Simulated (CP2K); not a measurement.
# PM6 run of C2H10N2Si (SMILES CNC[SiH2]N)

What is the vertical singlet–triplet gap of C2H10N2Si at PM6? 

The calculation is run with CP2K 2026.2.

1 further run of the same task is left out (set aside as unsound or not needed).

## 1. The system as given

C2H10N2Si has 15 atoms, charge 0, and is taken as a singlet. SMILES: `CNC[SiH2]N`. Geometry: a rough force-field guess. This is one conformer, not always the lowest.

Bond lengths: C1–N2 1.418 Å, N2–C3 1.453 Å, C3–Si4 1.872 Å, Si4–N5 1.718 Å, C1–H6 1.173 Å, C1–H7 1.075 Å, C1–H8 1.070 Å, N2–H9 0.987 Å, C3–H10 1.124 Å, C3–H11 1.118 Å, Si4–H12 1.528 Å, Si4–H13 1.369 Å, N5–H14 1.005 Å, N5–H15 1.014 Å. Some angles: C1–N2–C3 110.7°, N2–C3–Si4 117.9°, C3–Si4–N5 110.7°, C1–N2–H9 113.1°, C3–N2–H9 111.9°, N2–C1–H6 107.4°, N2–C1–H7 113.6°, N2–C1–H8 112.9°, N2–C3–H10 111.6°, N2–C3–H11 106.7°.

## 2. Energy and forces at PM6

job.inp reads:

```
&FORCE_EVAL
 METHOD QS
 &DFT
  # Quickstep
  &QS
   METHOD PM6
   EPS_DEFAULT 1.0E-10
   &SE
    &COULOMB
     CUTOFF [angstrom] 50
     RC_RANGE [angstrom] 0
    &END
    &EXCHANGE
     CUTOFF [angstrom] 50
     RC_RANGE [angstrom] 0
    &END
   &END
  &END
  # cluster boundary conditions
  &POISSON
   PERIODIC NONE
   POISSON_SOLVER ANALYTIC
  &END
  &SCF
   SCF_GUESS ATOMIC
   EPS_SCF 1.0E-07
   MAX_SCF 80
   ADDED_MOS 4
   &DIAGONALIZATION
    ALGORITHM STANDARD
   &END
   &MIXING
    METHOD DIRECT_P_MIXING
    ALPHA 0.4
   &END
  &END
  &PRINT
   &MOMENTS
    PERIODIC F
    REFERENCE COM
    MAX_MOMENT 1
   &END
   &MO ON
    ENERGIES T
    OCCUPATION_NUMBERS T
    NDIGITS 6
    &EACH
     QS_SCF 0
    &END
    ADD_LAST NUMERIC
   &END
   &HIRSHFELD OFF
   &END
  &END
 &END
 &SUBSYS
  # vacuum box
  &CELL
   ABC 13.9 14 14.2
   PERIODIC NONE
  &END
  &COORD
   UNIT bohr
   C     -2.6900251     1.6064562     1.8630810
   N     -0.1579811     2.1641144     1.1875039
   C      1.4397823    -0.0438416     1.5136706
   Si     1.4821122    -2.4530535    -1.0754431
   N      1.0898051    -1.0348140    -3.9693697
   H     -3.8529626     3.4837101     1.6799665
   H     -2.9105562     1.0404832     3.8023179
   H     -3.5901017     0.3426073     0.5672958
   H      0.0007559     2.8926038    -0.5230762
   H      1.1652051    -0.9329578     3.4236168
   H      3.4296639     0.6578137     1.6304557
   H     -0.9191628    -4.0283292    -0.7710083
   H      3.5557087    -3.9982825    -1.1553786
   H      2.4710059     0.2596484    -4.1228155
   H     -0.5544456    -0.0517785    -3.9952590
  &END
  &TOPOLOGY
   &CENTER_COORDINATES
   &END
  &END
 &END
 # extra output
 &PRINT
  &FORCES ON
  &END
 &END
&END

&GLOBAL
 PROJECT job
 RUN_TYPE ENERGY_FORCE
 PRINT_LEVEL MEDIUM
&END
```

On the command line:

```sh
$ OMP_NUM_THREADS=1 cp2k.psmp job.inp > job.out
```

Standard output, shortened:

```text
CP2K| version string:                                       CP2K version 2026.2
[...]
 GLOBAL| Method name                                                        CP2K
[...]
 GLOBAL| Run type                                                   ENERGY_FORCE
[...]
                             - Atoms:                                         15
[...]
                             - Spherical basis functions:                     35
[...]
 Number of electrons:                                                         32
[...]
     1 P_Mix/Diag. 0.40E+00    0.0     0.82953502       -20.6991148496 -2.07E+01
[...]
    19 DIIS/Diag.  0.56E-07    0.0     0.00000008       -29.8685005341 -1.49E-13
  *** SCF run converged in    19 steps ***
  Core-core repulsion energy [eV]:                           2476.50161399668923
  Core Hamiltonian energy [eV]:                             -1295.51167251261381
  Two-electron integral energy [eV]:                        -3987.50634947504295
  Electronic energy [eV]:                                   -3289.26484725013552
  Total energy [eV]:                                         -812.76323325344617
  Atomic reference energy [eV]:                               813.11896434113874
  Heat of formation [kcal/mol]:                                 8.20335441298019
[...]
 SE_DIPOLE| Moment [Debye]          0.30503221      -1.01660492      -0.04825133
 SE_DIPOLE| Derivative [a.u.]       0.00000000       0.00000000       0.00000000
 ENERGY| Total FORCE_EVAL ( QS ) energy [hartree]            -29.868500534110808
 FORCES| Atomic forces [hartree/bohr]
 FORCES|   Atom     x               y               z               |f|
 FORCES|      1 -6.58883448E-02  3.69739826E-02 -4.64352293E-03   7.56961800E-02
 FORCES|      2  3.81715168E-02  2.98029346E-02  1.94656866E-02   5.21937981E-02
 FORCES|      3  3.41807985E-02 -2.25689565E-02 -1.81200054E-03   4.09996113E-02
 FORCES|      4 -5.23003415E-02 -3.21151865E-02  2.28206415E-02   6.54789478E-02
 FORCES|      5 -8.79732447E-04  2.06093067E-02  3.97515986E-03   2.10076021E-02
 FORCES|      6  1.14925317E-02 -2.05064345E-02  4.95599136E-03   2.40240295E-02
 FORCES|      7 -6.06202980E-04 -6.57248611E-03  1.14501052E-02   1.32162765E-02
 FORCES|      8 -1.56677799E-02 -1.65123514E-02 -4.74981123E-03   2.32529091E-02
 FORCES|      9 -4.96967657E-04  8.40590191E-03 -1.95349410E-02   2.12725195E-02
 FORCES|     10 -2.30610319E-03 -7.03482385E-05 -2.31376994E-03   3.26750549E-03
 FORCES|     11  6.68879883E-03  2.93854449E-03  3.95217909E-03   8.30631044E-03
 FORCES|     12  1.65169676E-02  7.26332555E-03 -4.11595424E-04   1.80481447E-02
 FORCES|     13  2.90488032E-02 -1.56057097E-02  3.42212074E-03   3.31524064E-02
[...]
```

It took 1 s on 1 thread of Intel Xeon 6975P-C (Granite Rapids), shared host; peak memory 0.19 GiB.

## 3. The triplet

job.inp reads:

```
&FORCE_EVAL
   METHOD Quickstep
   &DFT
      CHARGE 0
      MULTIPLICITY 3
      UNRESTRICTED_KOHN_SHAM T
      &QS
         METHOD PM6
         EPS_DEFAULT 1.0E-10
         &SE
            &COULOMB
               CUTOFF [angstrom] 50
               RC_RANGE [angstrom] 0
            &END COULOMB
            &EXCHANGE
               CUTOFF [angstrom] 50
               RC_RANGE [angstrom] 0
            &END EXCHANGE
         &END SE
      &END QS
      &POISSON
         PERIODIC NONE
         POISSON_SOLVER ANALYTIC
      &END POISSON
      &SCF
         SCF_GUESS ATOMIC
         EPS_SCF 1.0E-07
         MAX_SCF 30
         &OT ON
            MINIMIZER DIIS
            PRECONDITIONER FULL_ALL
         &END OT
         &OUTER_SCF
            EPS_SCF 1.0E-07
            MAX_SCF 5
         &END OUTER_SCF
      &END SCF
      &PRINT
         &MOMENTS
            PERIODIC F
            REFERENCE COM
            MAX_MOMENT 1
         &END MOMENTS
         &MO_CUBES
            NLUMO 1
            NHOMO -1
            WRITE_CUBE F
         &END MO_CUBES
         &HIRSHFELD OFF
         &END HIRSHFELD
      &END PRINT
   &END DFT
   &SUBSYS
      &CELL
         ABC [angstrom] 13.9 14 14.2
         PERIODIC NONE
      &END CELL
      &COORD
         UNIT bohr
         C     -2.6900251     1.6064562     1.8630810
         N     -0.1579811     2.1641144     1.1875039
         C      1.4397823    -0.0438416     1.5136706
         Si     1.4821122    -2.4530535    -1.0754431
         N      1.0898051    -1.0348140    -3.9693697
         H     -3.8529626     3.4837101     1.6799665
         H     -2.9105562     1.0404832     3.8023179
         H     -3.5901017     0.3426073     0.5672958
         H      0.0007559     2.8926038    -0.5230762
         H      1.1652051    -0.9329578     3.4236168
         H      3.4296639     0.6578137     1.6304557
         H     -0.9191628    -4.0283292    -0.7710083
         H      3.5557087    -3.9982825    -1.1553786
         H      2.4710059     0.2596484    -4.1228155
         H     -0.5544456    -0.0517785    -3.9952590
      &END COORD
      &TOPOLOGY
         &CENTER_COORDINATES
         &END CENTER_COORDINATES
      &END TOPOLOGY
   &END SUBSYS
   &PRINT
      &FORCES ON
      &END FORCES
   &END PRINT
&END FORCE_EVAL

&GLOBAL
   PROJECT job
   RUN_TYPE ENERGY_FORCE
   PRINT_LEVEL MEDIUM
&END GLOBAL
```

On the command line:

```sh
$ OMP_NUM_THREADS=1 cp2k.psmp -i job.inp > job.out 2>&1
```

Standard output, shortened:

```text
CP2K| version string:                                       CP2K version 2026.2
[...]
 GLOBAL| Method name                                                        CP2K
[...]
 GLOBAL| Run type                                                   ENERGY_FORCE
[...]
                             - Atoms:                                         15
[...]
                             - Spherical basis functions:                     35
[...]
 Number of electrons:                                                         17
[...]
     1 OT DIIS     0.15E+00    0.0     0.17930636       -22.5385434175 -2.25E+01
[...]
    25 OT DIIS     0.15E+00    0.0     0.00000009       -29.7562748083 -4.07E-11
  *** SCF run converged in    25 steps ***
  Core-core repulsion energy [eV]:                           2476.50161399668923
  Core Hamiltonian energy [eV]:                             -1288.06734263117710
  Two-electron integral energy [eV]:                        -3996.28737462867593
  Electronic energy [eV]:                                   -3286.21102994551529
  Total energy [eV]:                                         -809.70941594882606
  Atomic reference energy [eV]:                               813.11896434113874
  Heat of formation [kcal/mol]:                                78.62606001563104
[...]
 SE_DIPOLE| Moment [Debye]          0.41027189      -2.97097568      -0.91773018
 SE_DIPOLE| Derivative [a.u.]       0.00000000       0.00000000       0.00000000
 *** WARNING in qs_scf_post_se.F:140 :: Printing of MO cube files not ***
 *** implemented for Semi-Empirical method.                           ***
 ENERGY| Total FORCE_EVAL ( QS ) energy [hartree]            -29.756274808266568
[...]
```

Wall time 1.9 s (1 thread of Intel Xeon 6975P-C (Granite Rapids), shared host); peak memory 0.19 GiB.

## 4. Results

Level: PM6.

| quantity | value |
| --- | --- |
| singlet: total energy | -29.86850 Eh |
| singlet: dipole moment | 1.06 D |
| singlet: HOMO energy | -8.24 eV |
| singlet: LUMO energy | 0.20 eV |
| singlet: HOMO–LUMO gap | 8.44 eV |
| singlet: heat of formation at this unrelaxed shape | 8.2 kcal/mol |
| singlet: largest force on an atom | 3.892 eV/Å |
| triplet: total energy | -29.75627 Eh |
| triplet: dipole moment | 3.14 D |
| triplet: heat of formation at this unrelaxed shape | 78.6 kcal/mol |
| triplet: largest force on an atom | 5.555 eV/Å |
| vertical energy of the triplet above the singlet | 3.054 eV |

In words: At this shape the triplet lies 3.05 eV (70 kcal/mol) above the singlet. The largest force (singlet) is 3.89 eV/Å: the shape isn't a stationary point for this species at this level.
